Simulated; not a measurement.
**A bilayer of two GaN sheets of the honeycomb type: two sheets slid over each other**

Aim: map the energy of a bilayer of two GaN sheets of the honeycomb type (4 atoms in the cell) over two coordinates, and find its wells, ridges and stiffness.

Method: DFT PBE+D3(BJ), scalar-relativistic, plane waves, PAW.

4 further runs of the same task are left out: 2 that didn't finish, 2 set aside as unsound or not needed.

### 1 The starting structure

It takes space group P-6m2 (No. 187, hexagonal). The conventional cell has a = 3.207 Å, b = 3.207 Å, c = 28.000 Å, α = 90.00°, β = 90.00°, γ = 120.00°. Ga (site symmetry -6m2) is surrounded by 3 N at 1.85 Å. Around N (site symmetry -6m2) lie 3 Ga at 1.85 Å.

Coordinates:

```
Ga N
1.0
     3.20657    0.00000    0.00000
    -1.60329    2.77697    0.00000
     0.00000    0.00000   28.00000
Ga N
1 1
Direct
  0.33333 0.66667 0.50000
  0.66667 0.33333 0.50000
```

This sheet was relaxed beforehand with the same method; its gap on the mesh is 2.19 eV.

### 2 The lower layer alone in the bilayer's cell

A dipole layer in the vacuum cancels the field that periodic copies would set up if the slab's two faces differ.

Input file input.yaml:

```yaml
crystal:
  lattice:
    - [3.2065728708, 0.0, 0.0]
    - [-1.6032864354, 2.7769735652, 0.0]
    - [0.0, 0.0, 17.5]
  atoms:
    - { symbol: Ga, position: [0.3333333333, 0.6666666667, 0.2571428571] }
    - { symbol: "N", position: [0.6666666667, 0.3333333333, 0.2571428571] }
basis:
  ecutwfc: 420
kpoints:
  mp_grid: { grid: [9, 9, 1] }
hamiltonian:
  xc: pbe
  pseudopotentials: { kind: paw, paw: { folder: soft_1 } }
  dispersion: d3bj
scf:
  occupations: { method: gaussian, width: 0.05 }
output:
  forces: true
  eigenvalues: true
efield:
  axis: 3
  dipole_correction: true
  ramp_width: 0.04
```

On the command line:

```bash
> dft run input.yaml --threads 1 --pin off --max-ram 3072MiB --backend cpu --events-out ev --progress --plain --runs-dir out
```

Log (excerpt; [...] marks lines left out):

```text
[...]
SCF converged after 9 iterations
Free energy (F): -4167.388827 eV
[...]
E sigma→0 (E₀):  -4167.388827 eV
Fermi energy:    -2.056450 eV
Dipole field:    D = -0.000071 V/Å  (p = -0.000061 e·Å, saw-weighted, corrected)
Work function:   Φ+ = 4.1991 eV   Φ− = 4.1979 eV
Levels:          The Fermi level and band energies are counted from a zero that moves with the ramp; work functions are not
[...]
--- Forces (eV/Å), atoms counted from 1 ---
  atom   1  Ga     0.00000000     0.00000000    -0.00003040
  atom   2  N      0.00000000     0.00000000     0.00025100
[...]
--- Band table (eV; the first three rows and the last of 12) ---
  k-point 0: bands = ["-18.4371", "-16.5414", "-16.5414", "-16.2888", "-16.2888", "-15.6031", "-5.7336", "-3.4358", "-3.4358", "-0.9637", "1.6348", "1.9311", "2.7661"]
[...]
```

It took 2.3 s on 1 thread of Intel Xeon 6975P-C (Granite Rapids), shared host; peak memory 0.42 GiB.

Read from this run: gap on the mesh 2.19 eV; ionisation potential 5.29 eV; electron affinity 3.11 eV.

### 3 Setting up the map

Atoms count from 1 in the order of the input.

The upper layer of a bilayer is slid over the lower one; relaxed at each slide: nothing; the origin of the map has Ga3 above Ga1; the distance between the facing planes is held at 4.40 Å.

- slide of the upper layer along the first cell vector, from Ga3 above Ga1: 6 values from 0.000 to 0.833, periodic
- slide of the upper layer along the second cell vector, from Ga3 above Ga1: 6 values from 0.000 to 0.833, periodic

Nothing else is relaxed. Points are written as (first, second).

The two vectors of the plane (Å): (3.207, 0.000, 0.000); (-1.603, 2.777, 0.000).

All runs of the grid follow.

### 4 Grid point (0/6, 0/6) of the map's two axes

Changes to input.yaml since step 2:

```diff
@@ -8,2 +8,4 @@
     - { symbol: "N", position: [0.6666666667, 0.3333333333, 0.2571428571] }
+    - { symbol: Ga, position: [0.3333333333, 0.6666666667, 0.5085714286] }
+    - { symbol: "N", position: [0.6666666667, 0.3333333333, 0.5085714286] }
 basis:
```

On the command line:

```bash
> dft run input.yaml --threads 1 --pin off --max-ram 3072MiB --backend cpu --events-out ev --progress --plain --runs-dir out
```

Log (excerpt; [...] marks lines left out):

```text
Warning: RAYON_NUM_THREADS=1 ignored (pool sized by the plan → 1); use --threads N
[...]
Pseudopotentials: kind: paw
Pseudopotential: Ga, paw, valence charge 13, recommended cutoff 420 eV (normal), <dir>
Pseudopotential: N, paw, valence charge 5, recommended cutoff 420 eV (normal), <dir>
Functional definition: PBE
[...]
Crystal: 4 atoms, lattice volume = 155.830 Å³
[...]
Work function:   Φ+ = 4.3069 eV   Φ− = 4.3067 eV
Levels:          The Fermi level and band energies are counted from a zero that moves with the ramp; work functions are not
[...]
--- Forces (eV/Å), atoms counted from 1 ---
  atom   1  Ga     0.00000000     0.00000000     0.04683029
  atom   2  N      0.00000000     0.00000000    -0.00075844
  atom   3  Ga     0.00000000     0.00000000    -0.04683510
  atom   4  N      0.00000000     0.00000000     0.00079919
[...]
--- Band table (eV; the first three rows and the last of 12) ---
[... band rows left out ...]
[...]
```

Run time: 3.1 s. Hardware: 1 thread of Intel Xeon 6975P-C (Granite Rapids), shared host; peak memory 0.4 GiB.

This gives gap on the mesh 1.82 eV; ionisation potential 5.22 eV; electron affinity 3.40 eV.

### 5 Point (0/6, 2/6) of the map's two axes

Changes to input.yaml since step 4:

```diff
@@ -8,4 +8,4 @@
     - { symbol: "N", position: [0.6666666667, 0.3333333333, 0.2571428571] }
-    - { symbol: Ga, position: [0.3333333333, 0.6666666667, 0.5085714286] }
-    - { symbol: "N", position: [0.6666666667, 0.3333333333, 0.5085714286] }
+    - { symbol: Ga, position: [0.3333333333, 1.0, 0.5085714286] }
+    - { symbol: "N", position: [0.6666666667, 0.6666666667, 0.5085714286] }
 basis:
```

On the command line:

```bash
> dft run input.yaml --threads 1 --pin off --max-ram 3072MiB --backend cpu --events-out ev --progress --plain --runs-dir out
```

Log:

```text
Warning: RAYON_NUM_THREADS=1 ignored (pool sized by the plan → 1); use --threads N
Engine: dft, x86_64-unknown-linux-gnu
Pseudopotentials: kind: paw
Pseudopotential: Ga, paw, valence charge 13, recommended cutoff 420 eV (normal), <dir>
Pseudopotential: N, paw, valence charge 5, recommended cutoff 420 eV (normal), <dir>
Functional definition: PBE
  parameter kappa = 0.804
  parameter beta = 0.06672455060314922
  exchange = pbe_x(kappa = kappa, mu = beta*pi^2/3)
  correlation = pbe_c(beta = beta)
Crystal: 4 atoms, lattice volume = 155.830 Å³
Basis set: ecut = 420 eV, 3119 PW (Γ), exchange–correlation on 48×48×240 points (8 copies of the dense FFT grid, shifted against one another)
Bands: 22, of which v1, the nominal top of the filled ones, is band 18 counted from 1 (17 counted from 0)
Symmetry: 1 space group operations
k-points: 41 of 81 (time reversal used)
Non-local potential: Ga, projectors of the file, l = 0: 2, l = 1: 2, l = 2: 3, l = 3: 1
Non-local potential: N, projectors of the file, l = 0: 2, l = 1: 2, l = 2: 1
PAW form: soft (Blöchl's): semilocal exchange-correlation on the pseudo side does not see the compensation charge
PAW one-centre angular grid: Ga, 590 points (default); XC on 64 Gauss nodes
PAW one-centre angular grid: N, 110 points (default); XC on 64 Gauss nodes
Initial density: superposition of atomic densities (neutral atoms: chi_scale 0, normalization atom)
Initial wavefunctions: pseudopotential atomic-orbital guess
Functional: x = pbe(κ = 0.804, μ = 0.2195149727645171), c = pbe(β = 0.06672455060314922)
SCF iter   1: F=—  HF=-8340.422896 eV  |F-HF|=—  |Δ(HF+E_count)|=         —  Δρ=1.00e-1  dr2=2.02e1  ethr=3.10e-3  p=-0.000 e·Å  D=-1.96e-6 V/Å  ΔV_dip=0.00 eV  dr2_dipole=1.13e-10  V_vac-E_F(+/−)=8.45/8.45 eV  ⟨swp⟩=6.4  Hψ=4410  notcnv=0
efield: sawtooth ramp at fractional position 0.8629 (placed from the atoms, in the widest stretch of the axis that holds none; the zero of the levels goes with the place), width 0.0400; the density the first Hamiltonian is built on has a dipole p = -0.000 e·Å; the dipole correction subtracts the counter field D = -1.96e-6 V/Å, which shifts the + side's vacuum level by +0.00 eV against the − side's; the planar-averaged density in the ramp window peaks in size at 8.5e-6 e/Å³
preconditioner: auto → none  [insulator: Δε(μ)=4.030 eV  Ē_g=15.155 eV  σ=0.050 eV  W_gap=1.00  n_scr=10 (ndim 8)  ℏωp=17.8 eV  f_vac=0.518  D(μ)=0.00/eV (n_scr^D=0)  ε∞_Penn≈2.4]
SCF iter   2: F=—  HF=-8336.913037 eV  |F-HF|=—  |Δ(HF+E_count)|=    3.51e0  Δρ=7.66e-2  dr2=7.98e0  ethr=3.10e-3  p=-0.000 e·Å  D=-1.01e-5 V/Å  ΔV_dip=0.00 eV  dr2_dipole=2.88e-10  V_vac-E_F(+/−)=3.44/3.44 eV  ⟨swp⟩=4.1  Hψ=2760  notcnv=0
SCF iter   3: F=—  HF=-8334.902503 eV  |F-HF|=—  |Δ(HF+E_count)|=    2.01e0  Δρ=1.59e-2  dr2=2.25e-1  ethr=3.10e-3  p=-0.000 e·Å  D=-2.87e-6 V/Å  ΔV_dip=0.00 eV  dr2_dipole=3.24e-10  V_vac-E_F(+/−)=4.99/4.99 eV  ⟨swp⟩=3.0  Hψ=2233  notcnv=0
SCF iter   4: F=—  HF=-8334.910872 eV  |F-HF|=—  |Δ(HF+E_count)|=   8.37e-3  Δρ=6.01e-3  dr2=5.33e-2  ethr=6.25e-4  p=-0.000 e·Å  D=-5.50e-5 V/Å  ΔV_dip=0.00 eV  dr2_dipole=9.27e-9  V_vac-E_F(+/−)=3.97/3.97 eV  ⟨swp⟩=3.1  Hψ=1864  notcnv=0
SCF iter   5: F=—  HF=-8334.884762 eV  |F-HF|=—  |Δ(HF+E_count)|=   2.61e-2  Δρ=2.12e-3  dr2=8.49e-3  ethr=1.48e-4  p=-0.000 e·Å  D=-4.14e-6 V/Å  ΔV_dip=0.00 eV  dr2_dipole=8.25e-12  V_vac-E_F(+/−)=4.17/4.17 eV  ⟨swp⟩=2.3  Hψ=1784  notcnv=0
SCF iter   6: F=—  HF=-8334.882671 eV  |F-HF|=—  |Δ(HF+E_count)|=   2.09e-3  Δρ=1.10e-3  dr2=1.86e-3  ethr=2.36e-5  p=-0.000 e·Å  D=-7.99e-6 V/Å  ΔV_dip=0.00 eV  dr2_dipole=8.04e-11  V_vac-E_F(+/−)=4.24/4.24 eV  ⟨swp⟩=1.2  Hψ=912  notcnv=0
SCF iter   7: F=—  HF=-8334.882319 eV  |F-HF|=—  |Δ(HF+E_count)|=   3.52e-4  Δρ=3.73e-4  dr2=8.53e-4  ethr=5.18e-6  p=0.000 e·Å  D=1.19e-5 V/Å  ΔV_dip=-0.00 eV  dr2_dipole=5.56e-10  V_vac-E_F(+/−)=4.36/4.36 eV  ⟨swp⟩=2.2  Hψ=1186  notcnv=0
SCF iter   8: F=—  HF=-8334.882079 eV  |F-HF|=—  |Δ(HF+E_count)|=   2.40e-4  Δρ=5.80e-5  dr2=3.76e-6  ethr=2.37e-6  p=0.000 e·Å  D=3.92e-7 V/Å  ΔV_dip=-0.00 eV  dr2_dipole=1.89e-14  V_vac-E_F(+/−)=4.32/4.32 eV  ⟨swp⟩=3.0  Hψ=1590  notcnv=0
SCF iter   9: F=—  HF=-8334.882020 eV  |F-HF|=—  |Δ(HF+E_count)|=   5.90e-5  Δρ=2.43e-5  dr2=1.30e-6  ethr=1.05e-8  p=-0.000 e·Å  D=-4.47e-7 V/Å  ΔV_dip=0.00 eV  dr2_dipole=9.17e-13  V_vac-E_F(+/−)=4.32/4.32 eV  ⟨swp⟩=2.5  Hψ=1638  notcnv=0
SCF iter  10: F=-8334.882020 eV  HF=-8334.882020 eV  |F-HF|=9.77e-10  |Δ(HF+E_count)|=   2.41e-7  Δρ=2.55e-6  dr2=1.15e-8  ethr=2.78e-10  p=-0.000 e·Å  D=-1.46e-6 V/Å  ΔV_dip=0.00 eV  dr2_dipole=2.01e-14  V_vac-E_F(+/−)=4.32/4.32 eV  ⟨swp⟩=5.0  Hψ=4353  notcnv=0
SCF 1 converged in 10 iterations: F = -8334.882020 eV  dr2 = 1.15e-8
SCF converged after 10 iterations
Free energy (F): -8334.882020 eV
Harris-Foulkes:  -8334.882020 eV  (|F-HF|=9.77e-10)
Internal energy: -8334.882020 eV  (E = F + TS)
E sigma→0 (E₀):  -8334.882020 eV
Fermi energy:    -0.036467 eV
Dipole field:    D = -0.000001 V/Å  (p = -0.000001 e·Å, saw-weighted, corrected)
Work function:   Φ+ = 4.3171 eV   Φ− = 4.3171 eV
Levels:          The Fermi level and band energies are counted from a zero that moves with the ramp; work functions are not
--- Per-component energies (eV) ---
  E_band       = -384.368153
  E_kinetic    = 476.871715
  E_local      = -16376.820564  (includes V_loc(G=0)·N_el)
  E_nonlocal   = -111.938028
  E_hartree    = 8375.169610
  E_xc         = -242.557766
  E_vxc        = -258.648437  (∫ρ·V_xc dr)
  E_paw        = -4244.645303  (= ΣΔE_a)
  E_vpaw       = -864.167898  (= ΣTr[D̂ρ^β])
  E_aug_tail   = 0.001347  (compensation charges beyond the density's cutoff)
  E_efield     = 0.000000  (sawtooth field / dipole correction)
  E_vefield    = 0.000000  (∫n·V_field dr)
  E_ewald      = 3789.487914
  E_disp       = -0.450946  (pairwise vdW)
  E_smearing   = -0.000000  (= −TS)
  E_closure    = 0.000000  (closes the sum)
  Σ components = -8334.882020   (vs F -8334.882020, Δ=0.00e0)
--- Forces (eV/Å), atoms counted from 1 ---
  atom   1  Ga     0.00573965    -0.00060985     0.06347506
  atom   2  N      0.00054206    -0.01026732     0.00890480
  atom   3  Ga     0.00234178     0.00527566    -0.06347404
  atom   4  N     -0.00862129     0.00560317    -0.00890537
  max |Σ_I F_I| component: 2.20e-6 eV/Å
--- Band table (eV; the first three rows and the last of 41) ---
  k-point 0: bands = ["-16.3031", "-16.2950", "-14.4028", "-14.4027", "-14.4027", "-14.4026", "-14.1499", "-14.1498", "-14.1497", "-14.1496", "-13.4764", "-13.4524", "-3.8206", "-3.3791", "-1.2997", "-1.2990", "-1.2969", "-1.2961", "0.8986", "1.5943", "3.7759", "4.1736"]
  k-point 1: bands = ["-16.2113", "-16.2039", "-14.4070", "-14.4069", "-14.3683", "-14.3683", "-14.1647", "-14.1646", "-14.1519", "-14.1518", "-13.4093", "-13.3860", "-3.6217", "-3.1939", "-2.3182", "-2.2813", "-1.5452", "-1.5426", "1.6198", "2.3145", "3.9598", "4.4499"]
  k-point 2: bands = ["-15.9932", "-15.9877", "-14.4000", "-14.3995", "-14.2791", "-14.2791", "-14.2018", "-14.2012", "-14.1574", "-14.1572", "-13.1904", "-13.1693", "-4.0878", "-4.0547", "-3.0487", "-2.6633", "-2.1154", "-2.1114", "2.6489", "3.3263", "4.2640", "5.0428"]
  k-point 40: bands = ["-15.6965", "-15.6933", "-14.3532", "-14.3517", "-14.2564", "-14.2547", "-14.1728", "-14.1725", "-14.1231", "-14.1230", "-12.4790", "-12.4662", "-6.4346", "-6.3854", "-3.4323", "-3.4220", "-1.7675", "-1.5199", "3.6781", "4.3811", "4.4407", "5.1480"]
```

It took 9.3 s on 1 thread of Intel Xeon 6975P-C (Granite Rapids), shared host; peak memory 0.47 GiB.

Read from this run: gap on the mesh 1.87 eV; ionisation potential 5.25 eV; electron affinity 3.38 eV.

### 6 Variant: xc rpbe, pseudopotentials.kind nc, pseudopotentials.accuracy standard, ecutwfc left out, folder left out

Changes to input.yaml since step 5:

```diff
@@ -10,4 +10,2 @@
     - { symbol: "N", position: [0.6666666667, 0.6666666667, 0.5085714286] }
-basis:
-  ecutwfc: 420
 kpoints:
@@ -15,4 +13,4 @@
 hamiltonian:
-  xc: pbe
-  pseudopotentials: { kind: paw, paw: { folder: soft_1 } }
+  xc: rpbe
+  pseudopotentials: { kind: nc, accuracy: standard }
   dispersion: d3bj
```

On the command line:

```bash
> dft run input.yaml --threads 1 --pin off --max-ram 3072MiB --backend cpu --events-out ev --progress --plain --runs-dir out
```

Log:

```text
Warning: RAYON_NUM_THREADS=1 ignored (pool sized by the plan → 1); use --threads N
Engine: dft, x86_64-unknown-linux-gnu
Pseudopotentials: kind: nc
Pseudopotential: Ga, nc, valence charge 13, recommended cutoff 1088.45545 eV (normal), Ga.nc.paw (PseudoDojo's, or run here from an input of PseudoDojo's; its table is named by hamiltonian.pseudopotentials.accuracy)
Pseudopotential: N, nc, valence charge 5, recommended cutoff 1142.878222 eV (normal), N.nc.paw (PseudoDojo's, or run here from an input of PseudoDojo's; its table is named by hamiltonian.pseudopotentials.accuracy)
Functional definition: RPBE
  parameter kappa = 0.804
  parameter beta = 0.06672455060314922
  exchange = rpbe_x(kappa = kappa, mu = beta*pi^2/3)
  correlation = pbe_c(beta = beta)
Crystal: 4 atoms, lattice volume = 155.830 Å³
Basis set: ecut = 1142.878222 eV, 13651 PW (Γ), exchange–correlation on 72×72×400 points (8 copies of the dense FFT grid, shifted against one another)
Bands: 22, of which v1, the nominal top of the filled ones, is band 18 counted from 1 (17 counted from 0)
Symmetry: 1 space group operations
k-points: 41 of 81 (time reversal used)
Non-local potential: Ga, projectors of the file, l = 0: 2, l = 1: 2, l = 2: 2
Non-local potential: N, projectors of the file, l = 0: 2, l = 1: 2
Initial density: superposition of atomic densities (neutral atoms: chi_scale 0, normalization atom)
Initial wavefunctions: pseudopotential atomic-orbital guess
Functional: x = rpbe, c = pbe(β = 0.06672455060314922)
SCF iter   1: F=—  HF=-4739.233905 eV  |F-HF|=—  |Δ(HF+E_count)|=         —  Δρ=1.04e-1  dr2=2.20e1  ethr=3.10e-3  p=-0.000 e·Å  D=-6.59e-10 V/Å  ΔV_dip=0.00 eV  dr2_dipole=4.11e-10  V_vac-E_F(+/−)=8.37/8.37 eV  ⟨swp⟩=6.7  Hψ=4919  notcnv=0
efield: sawtooth ramp at fractional position 0.8629 (placed from the atoms, in the widest stretch of the axis that holds none; the zero of the levels goes with the place), width 0.0400; the density the first Hamiltonian is built on has a dipole p = -0.000 e·Å; the dipole correction subtracts the counter field D = -6.59e-10 V/Å, which shifts the + side's vacuum level by +0.00 eV against the − side's; the planar-averaged density in the ramp window peaks in size at 8.7e-7 e/Å³
preconditioner: auto → none  [insulator: Δε(μ)=4.233 eV  Ē_g=15.384 eV  σ=0.050 eV  W_gap=1.00  n_scr=10 (ndim 8)  ℏωp=17.8 eV  f_vac=0.517  D(μ)=0.00/eV (n_scr^D=0)  ε∞_Penn≈2.3]
SCF iter   2: F=—  HF=-4735.115738 eV  |F-HF|=—  |Δ(HF+E_count)|=    4.12e0  Δρ=7.53e-2  dr2=7.46e0  ethr=3.10e-3  p=-0.000 e·Å  D=-1.55e-5 V/Å  ΔV_dip=0.00 eV  dr2_dipole=1.54e-9  V_vac-E_F(+/−)=3.24/3.24 eV  ⟨swp⟩=4.5  Hψ=2829  notcnv=0
SCF iter   3: F=—  HF=-4733.274458 eV  |F-HF|=—  |Δ(HF+E_count)|=    1.84e0  Δρ=1.43e-2  dr2=2.00e-1  ethr=3.10e-3  p=0.000 e·Å  D=1.31e-6 V/Å  ΔV_dip=-0.00 eV  dr2_dipole=7.76e-10  V_vac-E_F(+/−)=4.77/4.77 eV  ⟨swp⟩=3.2  Hψ=2285  notcnv=0
SCF iter   4: F=—  HF=-4733.291534 eV  |F-HF|=—  |Δ(HF+E_count)|=   1.71e-2  Δρ=6.57e-3  dr2=1.16e-1  ethr=5.56e-4  p=0.000 e·Å  D=8.32e-5 V/Å  ΔV_dip=-0.00 eV  dr2_dipole=2.79e-8  V_vac-E_F(+/−)=3.37/3.38 eV  ⟨swp⟩=4.7  Hψ=1917  notcnv=0  defer=2
SCF iter   5: F=—  HF=-4733.266289 eV  |F-HF|=—  |Δ(HF+E_count)|=   2.52e-2  Δρ=3.40e-3  dr2=2.25e-2  ethr=3.21e-4  p=0.000 e·Å  D=1.55e-5 V/Å  ΔV_dip=-0.00 eV  dr2_dipole=1.09e-9  V_vac-E_F(+/−)=3.81/3.81 eV  ⟨swp⟩=3.2  Hψ=1363  notcnv=0
SCF iter   6: F=—  HF=-4733.260465 eV  |F-HF|=—  |Δ(HF+E_count)|=   5.82e-3  Δρ=1.21e-3  dr2=2.68e-3  ethr=6.24e-5  p=0.000 e·Å  D=4.75e-6 V/Å  ΔV_dip=-0.00 eV  dr2_dipole=8.78e-12  V_vac-E_F(+/−)=3.98/3.98 eV  ⟨swp⟩=2.0  Hψ=1163  notcnv=0
SCF iter   7: F=—  HF=-4733.259655 eV  |F-HF|=—  |Δ(HF+E_count)|=   8.10e-4  Δρ=1.25e-4  dr2=1.58e-5  ethr=7.45e-6  p=0.000 e·Å  D=2.57e-5 V/Å  ΔV_dip=-0.00 eV  dr2_dipole=4.85e-9  V_vac-E_F(+/−)=4.09/4.09 eV  ⟨swp⟩=2.0  Hψ=1180  notcnv=0
SCF iter   8: F=—  HF=-4733.259704 eV  |F-HF|=—  |Δ(HF+E_count)|=   4.88e-5  Δρ=2.66e-5  dr2=5.44e-7  ethr=4.39e-8  p=-0.000 e·Å  D=-4.91e-5 V/Å  ΔV_dip=0.00 eV  dr2_dipole=1.43e-8  V_vac-E_F(+/−)=4.09/4.09 eV  ⟨swp⟩=2.1  Hψ=1685  notcnv=0
SCF iter   9: F=—  HF=-4733.259705 eV  |F-HF|=—  |Δ(HF+E_count)|=   5.71e-7  Δρ=1.21e-5  dr2=3.20e-7  ethr=2.78e-10  p=0.000 e·Å  D=9.91e-5 V/Å  ΔV_dip=-0.00 eV  dr2_dipole=5.90e-8  V_vac-E_F(+/−)=4.09/4.09 eV  ⟨swp⟩=10.2  Hψ=5912  notcnv=0
SCF iter  10: F=-4733.259704 eV  HF=-4733.259705 eV  |F-HF|=5.33e-8  |Δ(HF+E_count)|=   5.06e-8  Δρ=5.11e-6  dr2=6.01e-8  ethr=2.78e-10  p=-0.000 e·Å  D=-5.01e-5 V/Å  ΔV_dip=0.00 eV  dr2_dipole=1.51e-8  V_vac-E_F(+/−)=4.09/4.09 eV  ⟨swp⟩=3.7  Hψ=4201  notcnv=0
SCF 1 converged in 10 iterations: F = -4733.259704 eV  dr2 = 6.01e-8
SCF converged after 10 iterations
Free energy (F): -4733.259704 eV
Harris-Foulkes:  -4733.259705 eV  (|F-HF|=5.33e-8)
Internal energy: -4733.259704 eV  (E = F + TS)
E sigma→0 (E₀):  -4733.259704 eV
Fermi energy:    0.466485 eV
Dipole field:    D = 0.000137 V/Å  (p = 0.000118 e·Å, saw-weighted, corrected)
Work function:   Φ+ = 4.0913 eV   Φ− = 4.0937 eV
Levels:          The Fermi level and band energies are counted from a zero that moves with the ramp; work functions are not
--- Per-component energies (eV) ---
  E_band       = -370.673489
  E_kinetic    = 3819.618244
  E_local      = -16635.936538  (includes V_loc(G=0)·N_el)
  E_nonlocal   = -2150.429936
  E_hartree    = 7758.457727
  E_xc         = -1312.088829
  E_vxc        = -920.836878  (∫ρ·V_xc dr)
  E_efield     = 0.000000  (sawtooth field / dipole correction)
  E_vefield    = 0.000000  (∫n·V_field dr)
  E_ewald      = 3789.487914
  E_disp       = -2.368286  (pairwise vdW)
  E_smearing   = -0.000000  (= −TS)
  E_closure    = -0.000000  (closes the sum)
  Σ components = -4733.259704   (vs F -4733.259704, Δ=0.00e0)
--- Forces (eV/Å), atoms counted from 1 ---
  atom   1  Ga     0.00556102     0.00002228     0.08989863
  atom   2  N      0.00047159    -0.01047071     0.01653406
  atom   3  Ga     0.00279919     0.00480442    -0.08978608
  atom   4  N     -0.00883317     0.00564314    -0.01695324
  max |Σ_I F_I| component: 3.07e-4 eV/Å
--- Band table (eV; the first three rows and the last of 41) ---
  k-point 0: bands = ["-15.8329", "-15.8252", "-14.1459", "-14.1459", "-14.1454", "-14.1454", "-13.8035", "-13.8034", "-13.8030", "-13.8028", "-13.0942", "-13.0709", "-3.3303", "-2.9102", "-0.8841", "-0.8834", "-0.8813", "-0.8804", "1.4769", "2.1419", "4.0387", "4.4378"]
  k-point 1: bands = ["-15.7491", "-15.7422", "-14.1378", "-14.1373", "-14.1128", "-14.1123", "-13.8179", "-13.8174", "-13.8055", "-13.8050", "-13.0328", "-13.0100", "-3.1337", "-2.7269", "-1.8710", "-1.8378", "-1.1242", "-1.1216", "2.1696", "2.8200", "4.2492", "4.7408"]
  k-point 2: bands = ["-15.5573", "-15.5522", "-14.0965", "-14.0959", "-14.0268", "-14.0264", "-13.8538", "-13.8530", "-13.8108", "-13.8103", "-12.8259", "-12.8051", "-3.6188", "-3.5878", "-2.5697", "-2.2035", "-1.6827", "-1.6787", "3.1942", "3.7947", "4.6574", "5.4256"]
  k-point 40: bands = ["-15.3188", "-15.3159", "-13.9987", "-13.9975", "-13.9068", "-13.9051", "-13.8695", "-13.8689", "-13.8258", "-13.8253", "-12.1321", "-12.1195", "-5.9393", "-5.8919", "-2.9747", "-2.9648", "-1.3147", "-1.0796", "4.2511", "4.8862", "4.9690", "5.7045"]
```

Run time: 41 s. Hardware: 1 thread of Intel Xeon 6975P-C (Granite Rapids), shared host; peak memory 0.81 GiB.

| run | ending | energy change | gap (eV) | force (eV/Å) | cycles | time |
| --- | --- | --- | --- | --- | --- | --- |
| step 5 | converged | - | 1.87 | 0.06 | 10 | 9.3 s |
| variant | converged | not comparable | 2.02 | 0.09 | 10 | 41 s |

Total energies don't compare across a change of functional and potentials; the gap on the mesh goes from 1.87 to 2.02 eV and the largest force goes from 0.06 to 0.09 eV/Å. The cutoff changed too. Cost: 41 s against 9.3 s.

[end of part 1 of 3]
